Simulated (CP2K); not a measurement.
**AlClOF (SMILES [O][Al]([F])[Cl]): UPBE/DZVP-MOLOPT-SR-GTH (core potential)**

Aim: the vertical doublet–quartet gap of AlClOF at UPBE/DZVP-MOLOPT-SR-GTH (core potential), from 2 runs. 

The calculation is run with CP2K 2026.2.

3 further runs of the same task are left out: 2 that didn't finish, 1 set aside as unsound or not needed.

**1. The system as given**

AlClOF: 4 atoms, total charge 0, spin state doublet. SMILES: `[O][Al]([F])[Cl]`. The coordinates come from a PBE0-D4/def2-TZVP relaxation.

Bond lengths: O1–Al2 1.724 Å, Al2–F3 1.632 Å, Al2–Cl4 2.063 Å. Angles: O1–Al2–F3 118.6°, O1–Al2–Cl4 118.4°, F3–Al2–Cl4 122.9°.

**2. The energy at UPBE/DZVP-MOLOPT-SR-GTH (core potential)**

Contents of gas.inp:

```
&GLOBAL
  PROJECT gas
  RUN_TYPE ENERGY
  PRINT_LEVEL MEDIUM
&END

&FORCE_EVAL
  METHOD QS
  &DFT
    BASIS_SET_FILE_NAME BASIS_MOLOPT
    POTENTIAL_FILE_NAME GTH_POTENTIALS
    MULTIPLICITY 2
    LSD T
    &QS
      METHOD GPW
      EPS_DEFAULT 1.0E-10
    &END
    &MGRID
      CUTOFF 400
      REL_CUTOFF 50
      NGRIDS 4
    &END
    &POISSON
      PERIODIC NONE
      POISSON_SOLVER MULTIPOLE
    &END
    &SCF
      SCF_GUESS ATOMIC
      EPS_SCF 1.0E-05
      MAX_SCF 80
      ADDED_MOS 3
      LEVEL_SHIFT 0.3
      &DIAGONALIZATION
        ALGORITHM STANDARD
      &END
      &MIXING
        METHOD DIRECT_P_MIXING
        ALPHA 0.4
      &END
    &END
    &XC
      &XC_FUNCTIONAL PBE
      &END
    &END
    &PRINT
      &MOMENTS
        PERIODIC F
        REFERENCE COM
        MAX_MOMENT 1
      &END
      &MO ON
        ENERGIES T
        OCCUPATION_NUMBERS T
        NDIGITS 6
        &EACH
          QS_SCF 0
        &END
        ADD_LAST NUMERIC
      &END
      &HIRSHFELD OFF
      &END
    &END
  &END
  &SUBSYS
    &CELL
      ABC 9.3 9.8 9.3
      PERIODIC NONE
    &END
    &COORD
      SCALED T
      O    0.62209677   0.58878571   0.62245699
      Al   0.52194624   0.51869388   0.48502688
      F    0.54519355   0.35787755   0.44571505
      Cl   0.37790323   0.64212245   0.37754301
    &END
    &KIND O
      BASIS_SET DZVP-MOLOPT-SR-GTH-q6
      POTENTIAL GTH-PBE-q6
    &END
    &KIND Al
      BASIS_SET DZVP-MOLOPT-SR-GTH-q3
      POTENTIAL GTH-PBE-q3
    &END
    &KIND F
      BASIS_SET DZVP-MOLOPT-SR-GTH-q7
      POTENTIAL GTH-PBE-q7
    &END
    &KIND Cl
      BASIS_SET DZVP-MOLOPT-SR-GTH-q7
      POTENTIAL GTH-PBE-q7
    &END
  &END
&END
```

Launch:

```bash
OMP_NUM_THREADS=1 cp2k.psmp gas.inp > gas.out
```

Output:

```text
CP2K| version string:                                       CP2K version 2026.2
[...]
 GLOBAL| Method name                                                        CP2K
[...]
 GLOBAL| Run type                                                         ENERGY
[...]
 DFT| Spin unrestricted (spin-polarized) Kohn-Sham calculation               UKS
 DFT| Multiplicity                                                             2
[...]
 DFT| Charge                                                                   0
[...]
 FUNCTIONAL| PBE:
 QS| Method:                                                                 GPW
[...]
 QS| Density cutoff [a.u.]:                                                200.0
[...]
 QS| Relative density cutoff [a.u.]:                                        25.0
[...]
                             - Atoms:                                          4
[...]
                             - Spherical basis functions:                     52
[...]
 Number of electrons:                                                         12
[...]
     1 P_Mix/Diag. 0.40E+00    3.1     0.73512552       -57.1706227204 -5.72E+01
[...]
    69 DIIS/Diag.  0.87E-05    3.2     0.00000758       -57.3750211121 -2.78E-10
  *** SCF run converged in    69 steps ***
[...]
  Overlap energy of the core charge distribution:               0.00000000613858
  Self energy of the core charge distribution:               -145.19430343420524
  Core Hamiltonian energy:                                     38.85746291844654
  Hartree energy:                                              60.82850878290625
  Exchange-correlation energy:                                -11.86668938542306
  Total energy:                                               -57.37502111213693
[...]
  Ideal and single determinant S**2 :                    0.750000       0.753102
[...]
                     Mulliken Population Analysis
 #  Atom  Element  Kind  Atomic population (alpha,beta) Net charge  Spin moment
       1     O        1         3.652466     2.682292    -0.334758     0.970174
       2     Al       2         1.022005     1.045746     0.932249    -0.023740
       3     F        3         3.701728     3.689313    -0.391040     0.012415
       4     Cl       4         3.623801     3.582650    -0.206451     0.041152
 # Total charge and spin       12.000000    11.000000    -0.000000     1.000000
[...]
  Dipole moment [Debye]
    X= -0.5778708E+00 Y=  0.2409448E+00 Z= -0.5484513E+00  Total=      0.8323388
 ENERGY| Total FORCE_EVAL ( QS ) energy [hartree]            -57.375021112136928
[...]
```

Wall time 4.1 min (1 thread of Intel Xeon at 2.70GHz, shared host); peak memory 0.97 GiB.

**3. The quartet**

Contents of molecule.inp:

```
&GLOBAL
  PROJECT_NAME molecule
  RUN_TYPE ENERGY
  PRINT_LEVEL MEDIUM
&END

&FORCE_EVAL
  METHOD QS
  &DFT
    BASIS_SET_FILE_NAME BASIS_MOLOPT
    POTENTIAL_FILE_NAME GTH_POTENTIALS
    MULTIPLICITY 4
    SPIN_POLARIZED T
    # Quickstep
    &QS
      METHOD GPW
      EPS_DEFAULT 1.0E-10
    &END
    # real-space grids
    &MGRID
      CUTOFF 400
      REL_CUTOFF 50
      NGRIDS 4
    &END
    &POISSON
      PERIODIC NONE
      POISSON_SOLVER MULTIPOLE
    &END
    &SCF
      SCF_GUESS ATOMIC
      EPS_SCF 1.0E-05
      MAX_SCF 40
      &OT
        MINIMIZER DIIS
        PRECONDITIONER FULL_ALL
      &END
      &OUTER_SCF
        EPS_SCF 1.0E-05
        MAX_SCF 2
      &END
    &END
    &XC
      &XC_FUNCTIONAL PBE
      &END
    &END
    # extra output
    &PRINT
      &MOMENTS
        PERIODIC F
        REFERENCE COM
        MAX_MOMENT 1
      &END
      &MO_CUBES
        NLUMO 2
        NHOMO -1
        WRITE_CUBE F
      &END
      &HIRSHFELD OFF
      &END
    &END
  &END
  # structure
  &SUBSYS
    # vacuum box
    &CELL
      ABC 9.3 9.8 9.3
      PERIODIC NONE
    &END
    &COORD
      O      0.993300     0.591700     1.294800
      Al     0.061900    -0.095200     0.016700
      F      0.278100    -1.671200    -0.348900
      Cl    -1.277700     1.114400    -0.982900
    &END
    &TOPOLOGY
      &CENTER_COORDINATES
      &END
    &END
    &KIND O
      BASIS_SET DZVP-MOLOPT-SR-GTH-q6
      POTENTIAL GTH-PBE-q6
    &END
    &KIND Al
      BASIS_SET DZVP-MOLOPT-SR-GTH-q3
      POTENTIAL GTH-PBE-q3
    &END
    &KIND F
      BASIS_SET DZVP-MOLOPT-SR-GTH-q7
      POTENTIAL GTH-PBE-q7
    &END
    &KIND Cl
      BASIS_SET DZVP-MOLOPT-SR-GTH-q7
      POTENTIAL GTH-PBE-q7
    &END
  &END
&END
```

Launch:

```bash
OMP_NUM_THREADS=1 cp2k.psmp -i molecule.inp -o molecule.out
```

Output:

```text
CP2K| version string:                                       CP2K version 2026.2
[...]
 GLOBAL| Method name                                                        CP2K
[...]
 GLOBAL| Run type                                                         ENERGY
[...]
 DFT| Spin unrestricted (spin-polarized) Kohn-Sham calculation               UKS
 DFT| Multiplicity                                                             4
[...]
 DFT| Charge                                                                   0
[...]
 FUNCTIONAL| PBE:
 QS| Method:                                                                 GPW
[...]
 QS| Density cutoff [a.u.]:                                                200.0
[...]
 QS| Relative density cutoff [a.u.]:                                        25.0
[...]
                             - Atoms:                                          4
[...]
                             - Spherical basis functions:                     52
[...]
 Number of electrons:                                                         13
[...]
     1 OT DIIS     0.15E+00    2.8     0.06684245       -56.1576216490 -5.62E+01
[...]
    21 OT DIIS     0.15E+00    3.0     0.00000687       -57.1611431996 -2.05E-07
  *** SCF run converged in    21 steps ***
[...]
  Overlap energy of the core charge distribution:               0.00000000613858
  Self energy of the core charge distribution:               -145.19430343420524
  Core Hamiltonian energy:                                     38.99558488524400
  Hartree energy:                                              60.83250361244772
  Exchange-correlation energy:                                -11.79492826918089
  Total energy:                                               -57.16114319955583
[...]
                     Mulliken Population Analysis
 #  Atom  Element  Kind  Atomic population (alpha,beta) Net charge  Spin moment
       1     O        1         3.714081     2.250191     0.035728     1.463890
       2     Al       2         1.914604     0.861618     0.223778     1.052985
       3     F        3         3.668370     3.608126    -0.276496     0.060245
       4     Cl       4         3.702945     3.280065     0.016989     0.422880
 # Total charge and spin       13.000000    10.000000    -0.000000     3.000000
[...]
  Dipole moment [Debye]
    X= -0.2766683E+00 Y=  0.1803811E+01 Z=  0.3799372E+00  Total=      1.8640369
[...]
 HOMO - LUMO gap [eV] :    0.538803
 ENERGY| Total FORCE_EVAL ( QS ) energy [hartree]            -57.161143199555831
[...]
```

It took 3.3 min on 1 thread of Intel Xeon at 2.70GHz, shared host; peak memory 0.97 GiB.

**4. What came out**

Level: UPBE/DZVP-MOLOPT-SR-GTH (core potential).

| quantity | value |
| --- | --- |
| doublet: total energy | -57.37502 Eh |
| doublet: dipole moment | 0.83 D |
| doublet: HOMO energy (highest over α and β) | -7.77 eV |
| doublet: LUMO energy (lowest over α and β) | -6.46 eV |
| doublet: ⟨S²⟩ | 0.753 |
| quartet: total energy | -57.16114 Eh |
| quartet: dipole moment | 1.86 D |
| quartet: HOMO energy (highest over α and β) | -2.71 eV |
| quartet: ⟨S²⟩ | 3.757 |
| vertical energy of the quartet above the doublet | 5.820 eV |

What this shows: At this shape the quartet lies 5.82 eV (134 kcal/mol) above the doublet.
